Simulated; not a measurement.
# Hf4ScN: from a guess to a relaxed structure, part 4 of 4

The task: take a trial cell of Hf4ScN to zero force and stress.

DFT PBE, scalar-relativistic, plane waves, PAW. The steps go on from the part before.

### Step 6. Variant: xc r2scan, dispersion d4, ecutwfc left out

Contents of input.yaml:

```yaml
crystal:
  lattice:
    - [0.0, 4.4605261927, 4.4605261927]
    - [4.4605261927, 0.0, 4.4605261927]
    - [4.4605261927, 4.4605261927, 0.0]
  atoms:
    - { symbol: Hf, position: [0.3668217351, 0.8995347946, 0.3668217351] }
    - { symbol: Hf, position: [0.3668217351, 0.3668217351, 0.3668217351] }
    - { symbol: Hf, position: [0.8995347946, 0.3668217351, 0.3668217351] }
    - { symbol: Hf, position: [0.3668217351, 0.3668217351, 0.8995347946] }
    - { symbol: Sc, position: [0.0, 0.0, 0.0] }
    - { symbol: "N", position: [0.5, 0.5, 0.5] }
kpoints:
  mp_grid: { grid: [8, 8, 8] }
hamiltonian:
  xc: r2scan
  dispersion: d4
scf:
  occupations: { method: gaussian, width: 0.1 }
output:
  forces: true
  eigenvalues: true
  stress: true
```

On the command line:

```
$ dft run input.yaml --threads 1 --pin off --max-ram 2560MiB --backend cpu --events-out ev --progress --plain --runs-dir out
```

Output, cut to the lines that bear on the results:

```text
Warning: RAYON_NUM_THREADS=1 ignored (pool sized by the plan → 1); use --threads N
[...]
Pseudopotentials: kind: paw
Pseudopotential: Hf, paw, valence charge 26, recommended cutoff 500 eV (meta_gga), Hf.paw
Pseudopotential: Sc, paw, valence charge 11, recommended cutoff 500 eV (meta_gga), Sc.paw
Pseudopotential: N, paw, valence charge 5, recommended cutoff 500 eV (meta_gga), N.paw
Functional definition: r2SCAN
[...]
Crystal: 6 atoms, lattice volume = 177.496 Å³
[...]
  atom   3  Hf     0.01381906    -0.01381906    -0.01381906
  atom   4  Hf    -0.01381906    -0.01381906     0.01381906
  atom   5  Sc    -0.00000000     0.00000000     0.00000000
  atom   6  N      0.00000000     0.00000000     0.00000000
[...]
--- Stress (GPa, compression-positive) ---
       -1.139013      -0.000000       0.000000
        0.000000      -1.139013      -0.000000
        0.000000      -0.000000      -1.139013
  P = ⅓ Tr σ = -1.1390 GPa (-11.390 kbar)
--- Band table (eV; the first three rows and the last of 29) ---
[...]
```

It took 99 s on 1 thread of Intel Xeon at 2.50GHz (Skylake/Cascade Lake), shared host; peak memory 1 GiB.

```csv
run,ending,energy change,pressure (GPa),gap (eV),force (eV/Å),cycles,time
step 5,converged,-,0.0,0.00,0.00,-,4.2 min
variant,converged,not comparable,-1.1,0.00,0.02,10,99 s
```

After a change of functional the difference of the totals has no physical meaning; the pressure goes from 0.0 to -1.1 GPa and the largest force goes from 0.00 to 0.02 eV/Å. The dispersion term and cutoff changed too.

### Step 7. What came out

This closing draws on all 4 parts. Changes of volume or cell count from the first structure of part 1.

```
                                                              quantity                                                                      value
                                symmetry at the end (tolerance 0.05 Å)                                                space group F-43m (No. 216)
                                                     conventional cell  a = 8.921 Å, b = 8.921 Å, c = 8.921 Å, α = 90.00°, β = 90.00°, γ = 90.00°
                                                                volume                                                              29.58 Å³/atom
energy over the elements (uncorrected; H, N, O, F and Cl as molecules)                                                              +0.48 eV/atom
                                                       gap on the mesh                                                               none (metal)
```

**Reading.** The space group F-43m (No. 216) is kept, and the volume per atom grows by 52.1 % from the first guess. The formation energy is positive, so the separate elements lie lower. No finished test with a distortion of lower symmetry is shown, so the end may be a saddle point. Spin-orbit coupling is left out for Hf. Other magnetic orders were not searched.
